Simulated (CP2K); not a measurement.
**SiHBr2Cl (SMILES Cl[SiH](Br)Br): AM1**

What is the vertical ionisation energy of SiHBr2Cl at AM1? 

The results are computed with CP2K 2026.2.

3 further runs of the same task are left out: 1 that didn't finish, 2 set aside as unsound or not needed.

## Step 1: The system as given

SiHBr2Cl: 5 atoms, total charge 0, spin state singlet. As SMILES, `Cl[SiH](Br)Br`. Geometry: relaxed at GFN2-xTB.

Bond lengths: Cl1–Si2 2.004 Å, Si2–Br3 2.202 Å, Si2–Br4 2.202 Å, Si2–H5 1.443 Å. Angles: Cl1–Si2–Br3 111.1°, Cl1–Si2–Br4 111.2°, Br3–Si2–Br4 105.8°, Cl1–Si2–H5 113.7°, Br3–Si2–H5 107.3°, Br4–Si2–H5 107.3°.

## Step 2: Energy and gradient at AM1

The input, molecule.xyz:

```xyz
5

Cl     0.450680     0.645010     1.885980
Si     0.015760    -0.135840     0.092230
Br     1.497210     0.473610    -1.418860
Br    -1.926710     0.595420    -0.642870
H     -0.036940    -1.578190     0.083530
```

The input, job.inp:

```
&GLOBAL
  PROJECT_NAME job
  RUN_TYPE ENERGY_FORCE
  PRINT_LEVEL MEDIUM
&END GLOBAL

&FORCE_EVAL
  METHOD Quickstep
  &DFT
    &QS
      METHOD AM1
      EPS_DEFAULT 1.0E-10
      &SE
        &COULOMB
          CUTOFF [angstrom] 50
          RC_RANGE [angstrom] 0
        &END COULOMB
        &EXCHANGE
          CUTOFF [angstrom] 50
          RC_RANGE [angstrom] 0
        &END EXCHANGE
      &END SE
    &END QS
    &POISSON
      PERIODIC NONE
      POISSON_SOLVER ANALYTIC
    &END POISSON
    &SCF
      SCF_GUESS ATOMIC
      EPS_SCF 1.0E-06
      MAX_SCF 100
      ADDED_MOS 8
      &DIAGONALIZATION
        ALGORITHM STANDARD
      &END DIAGONALIZATION
      &MIXING
        METHOD DIRECT_P_MIXING
        ALPHA 0.4
      &END MIXING
    &END SCF
    &PRINT
      &MOMENTS
        PERIODIC F
        REFERENCE COM
        MAX_MOMENT 1
      &END MOMENTS
      &MO ON
        ENERGIES T
        OCCUPATION_NUMBERS T
        NDIGITS 6
        &EACH
          QS_SCF 0
        &END EACH
        ADD_LAST NUMERIC
      &END MO
      &HIRSHFELD OFF
      &END HIRSHFELD
    &END PRINT
  &END DFT
  &SUBSYS
    &CELL
      ABC 15.4 14.2 15.3
      PERIODIC NONE
    &END CELL
    &TOPOLOGY
      COORD_FILE_NAME molecule.xyz
      COORD_FILE_FORMAT XYZ
      &CENTER_COORDINATES
      &END CENTER_COORDINATES
    &END TOPOLOGY
  &END SUBSYS
  &PRINT
    &FORCES ON
    &END FORCES
  &END PRINT
&END FORCE_EVAL
```

On the command line:

```sh
$ OMP_NUM_THREADS=1 cp2k.psmp job.inp > job.out
```

The log of the run:

```text
CP2K| version string:                                       CP2K version 2026.2
[...]
 GLOBAL| Method name                                                        CP2K
[...]
 GLOBAL| Run type                                                   ENERGY_FORCE
[...]
 *** WARNING in qs_environment.F:2210 :: More added MOs requested than     ***
 *** available. The full set of unoccupied MOs will be used. Use           ***
 *** 'ADDED_MOS -1' to always use all available MOs and to get rid of this ***
[...]
                             - Atoms:                                          5
[...]
                             - Spherical basis functions:                     17
[...]
 Number of electrons:                                                         26
[...]
     1 P_Mix/Diag. 0.40E+00    0.0     0.78530915       -41.1210974111 -4.11E+01
[...]
    19 DIIS/Diag.  0.43E-06    0.0     0.00000073       -43.4193074905 -9.83E-12
  *** SCF run converged in    19 steps ***
  Core-core repulsion energy [eV]:                           1216.44385179852657
  Core Hamiltonian energy [eV]:                             -1959.39206662906622
  Two-electron integral energy [eV]:                         -877.10245615751137
  Electronic energy [eV]:                                   -2397.94329470782213
  Total energy [eV]:                                        -1181.49944290929557
  Atomic reference energy [eV]:                              1177.76084665946019
  Heat of formation [kcal/mol]:                               -86.21408447421453
[...]
 SE_DIPOLE| Moment [Debye]         -0.11520632       1.44407602      -0.74571581
 SE_DIPOLE| Derivative [a.u.]       0.00000000       0.00000000       0.00000000
 ENERGY| Total FORCE_EVAL ( QS ) energy [hartree]            -43.419307490481351
 FORCES| Atomic forces [hartree/bohr]
 FORCES|   Atom     x               y               z               |f|
 FORCES|      1  2.87986180E-03  2.76841072E-03  1.23187113E-02   1.29502258E-02
 FORCES|      2 -8.61461364E-04 -3.32893909E-04 -4.01876683E-03   4.12352044E-03
 FORCES|      3  1.23367831E-02  3.27960026E-03 -8.98394064E-03   1.56097144E-02
 FORCES|      4 -1.47852407E-02  4.24838545E-03 -2.84494566E-03   1.56443548E-02
 FORCES|      5  4.30057181E-04 -9.96350252E-03  3.52894187E-03   1.05787411E-02
 FORCES| Sum     1.80411242E-16  5.55111512E-17  3.19189120E-16
 FORCES| Total atomic force                                       3.70825293E-16
[...]
```

It took 0.4 s on 1 thread of Arm Neoverse N1, shared host; peak memory 0.14 GiB.

## Step 3: The doublet cation at the same level

molecule.xyz is that of step 2.

The input, gas.inp:

```
&FORCE_EVAL
 METHOD Quickstep
 &DFT
  CHARGE 1
  MULTIPLICITY 2
  UNRESTRICTED_KOHN_SHAM T
  &QS
   METHOD AM1
   EPS_DEFAULT 1.0E-10
   &SE
    &COULOMB
     CUTOFF [angstrom] 50
     RC_RANGE [angstrom] 0
    &END COULOMB
    &EXCHANGE
     CUTOFF [angstrom] 50
     RC_RANGE [angstrom] 0
    &END EXCHANGE
   &END SE
  &END QS
  &POISSON
   PERIODIC NONE
   POISSON_SOLVER ANALYTIC
  &END POISSON
  &SCF
   SCF_GUESS ATOMIC
   EPS_SCF 1.0E-06
   MAX_SCF 150
   ADDED_MOS 8
   &DIAGONALIZATION
    ALGORITHM STANDARD
   &END DIAGONALIZATION
   &MIXING
    METHOD DIRECT_P_MIXING
    ALPHA 0.4
   &END MIXING
  &END SCF
  &PRINT
   &MOMENTS
    PERIODIC F
    REFERENCE COM
    MAX_MOMENT 1
   &END MOMENTS
   &MO ON
    ENERGIES T
    OCCUPATION_NUMBERS T
    NDIGITS 6
    &EACH
     QS_SCF 0
    &END EACH
    ADD_LAST NUMERIC
   &END MO
   &HIRSHFELD OFF
   &END HIRSHFELD
  &END PRINT
 &END DFT
 &SUBSYS
  &CELL
   ABC [angstrom] 15.4 14.2 15.3
   PERIODIC NONE
  &END CELL
  &TOPOLOGY
   COORD_FILE_NAME molecule.xyz
   COORD_FILE_FORMAT XYZ
   &CENTER_COORDINATES
   &END CENTER_COORDINATES
  &END TOPOLOGY
 &END SUBSYS
 &PRINT
  &FORCES ON
  &END FORCES
 &END PRINT
&END FORCE_EVAL
&GLOBAL
 PROJECT gas
 RUN_TYPE ENERGY_FORCE
 PRINT_LEVEL MEDIUM
&END GLOBAL
```

On the command line:

```sh
$ OMP_NUM_THREADS=1 cp2k.psmp -i gas.inp > gas.out 2>&1
```

The log of the run:

```text
CP2K| version string:                                       CP2K version 2026.2
[...]
 GLOBAL| Method name                                                        CP2K
[...]
 GLOBAL| Run type                                                   ENERGY_FORCE
[...]
 *** WARNING in qs_environment.F:2191 :: More ADDED_MOs requested for beta ***
 *** spin than available.                                                  ***
 *** WARNING in qs_environment.F:2210 :: More added MOs requested than     ***
 *** available. The full set of unoccupied MOs will be used. Use           ***
 *** 'ADDED_MOS -1' to always use all available MOs and to get rid of this ***
[...]
                             - Atoms:                                          5
[...]
                             - Spherical basis functions:                     17
[...]
 Number of electrons:                                                         13
[...]
     1 P_Mix/Diag. 0.40E+00    0.0     0.40980838       -40.5091963242 -4.05E+01
[...]
   144 DIIS/Diag.  0.61E-06    0.0     0.00000099       -43.0098997605 -8.71E-12
  *** SCF run converged in   144 steps ***
  Core-core repulsion energy [eV]:                           1216.44385179852657
  Core Hamiltonian energy [eV]:                             -1892.73093957476590
  Two-electron integral energy [eV]:                         -988.14360847913895
  Electronic energy [eV]:                                   -2386.80274381433537
  Total energy [eV]:                                        -1170.35889201580881
  Atomic reference energy [eV]:                              1177.76084665946019
  Heat of formation [kcal/mol]:                               170.69314263345325
[...]
 SE_DIPOLE| Moment [Debye]         -0.02088606       2.39040567      -0.48758328
 SE_DIPOLE| Derivative [a.u.]       0.00000000       0.00000000       0.00000000
 ENERGY| Total FORCE_EVAL ( QS ) energy [hartree]            -43.009899760534992
 FORCES| Atomic forces [hartree/bohr]
 FORCES|   Atom     x               y               z               |f|
 FORCES|      1  6.53098031E-04 -1.34374719E-03  3.14798042E-03   3.48453358E-03
 FORCES|      2  5.26030362E-03  2.49423087E-02  1.95200349E-02   3.21064062E-02
 FORCES|      3  1.79179281E-02 -6.03659289E-04 -1.34283396E-02   2.23994834E-02
 FORCES|      4 -2.19030515E-02  8.13987367E-04 -4.36602077E-03   2.23487892E-02
 FORCES|      5 -1.92827825E-03 -2.38088896E-02 -4.87365494E-03   2.43789662E-02
 FORCES| Sum    -2.63677968E-16 -5.55111512E-17 -3.46944695E-16
 FORCES| Total atomic force                                       4.39292819E-16
[...]
```

Wall time 0.8 s (1 thread of Arm Neoverse N1, shared host); peak memory 0.14 GiB.

## Step 4: Summary of results

At AM1:

| quantity | value |
| --- | --- |
| singlet SiHBr2Cl: total energy | -43.41931 Eh |
| singlet SiHBr2Cl: dipole moment | 1.63 D |
| singlet SiHBr2Cl: HOMO energy | -11.45 eV |
| singlet SiHBr2Cl: LUMO energy | -1.93 eV |
| singlet SiHBr2Cl: HOMO–LUMO gap | 9.52 eV |
| singlet SiHBr2Cl: heat of formation at this unrelaxed shape | -86.2 kcal/mol |
| singlet SiHBr2Cl: largest force on an atom | 0.804 eV/Å |
| doublet cation: total energy | -43.00990 Eh |
| doublet cation: HOMO energy (highest over α and β) | -15.89 eV |
| doublet cation: LUMO energy (lowest over α and β) | -10.71 eV |
| doublet cation: heat of formation at this unrelaxed shape | 170.7 kcal/mol |
| doublet cation: largest force on an atom | 1.651 eV/Å |
| vertical ionisation energy (to the doublet cation) | 11.141 eV |

**Reading.** The vertical ionisation energy comes to 11.14 eV (257 kcal/mol). The largest force (singlet SiHBr2Cl) is 0.80 eV/Å: the shape isn't a stationary point for this species at this level.
